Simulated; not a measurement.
Debugging an active-space calculation of ClFZn, SMILES [F][Zn][Cl] (Python API).

The script, `run_cas.py`:
```python
"""Static correlation in ClFZn: natural occupations of an active space."""

import dft

molecule = (
    dft.Crystal.molecule()
    .atom("F", (-1.4729, 0.736, -0.7346))
    .atom("Zn", (-0.1969, 0.1468, -0.0889))
    .atom("Cl", (1.6589, -0.9476, 0.8102))
)

model = (
    molecule.calculation()
    .basis(gaussian="def2-SVP")
    .correlation(active_electrons=4, active_orbitals=4)
)
for method in ["sc_nevpt2"]:
    summary = (model if method is None else model.correlation(method)).report
    space = summary["configurations"]
    state = space["states"][0]
    print(method or "casscf", f"total {summary['free_energy_ev'] / 27.211386246:.6f} Ha, active-space state {state['energy']['hartree']:.6f} Ha, mean field {summary['reference_energy_ev'] / 27.211386246:.6f} Ha")
    print("  determinants", state["n_determinants"], " natural occupations", [round(n, 3) for n in space["natural_occupations"]])
```

`python run_cas.py` gives:
```text
Traceback (most recent call last):
  File "run_cas.py", line 18, in <module>
    summary = (model if method is None else model.correlation(method)).report
              ^^^^^^^^^^^^^^^^^^^^^^^^^^^^^^^^^^^^^^^^^^^^^^^^^^^^^^^^^^^^^^^
AttributeError: 'Calculation' object has no attribute 'report'
```

Why does it end like this?

The fault: the calculation is never run. The correction:

```diff
--- before
+++ after
@@ -17,3 +17,3 @@
 for method in ["sc_nevpt2"]:
-    summary = (model if method is None else model.correlation(method)).report
+    summary = (model if method is None else model.correlation(method)).run(threads=1, pin="off").report
     space = summary["configurations"]
```

With that change:

```console
$ python run_cas.py
RunWarning: the results are in doubt because another end's mean lies 0.633 eV lower, and its corrected mean 0.350 eV higher
sc_nevpt2 total -2336.991680 Ha, active-space state -2336.341545 Ha, mean field -2336.317167 Ha
  determinants 20  natural occupations [1.99, 1.99, 0.01, 0.01]
```
(Warnings from the package without file and line.)

Total energies depend on the basis set; only differences at equal settings carry meaning. The geometry is a force-field or estimated start, not a minimum of this method, and the basis set is short of its limit. The active space starts as a window about the frontier orbitals and is then optimised, not chosen by chemistry. A lower CASSCF solution was found and passed over, so the printed active-space state isn't the lowest. Finished in 15 s on 1 thread of Arm Neoverse V1 (shared host), peak memory 0.21 GiB.

(Lines on the test bed's own set-up are left out of the output.)
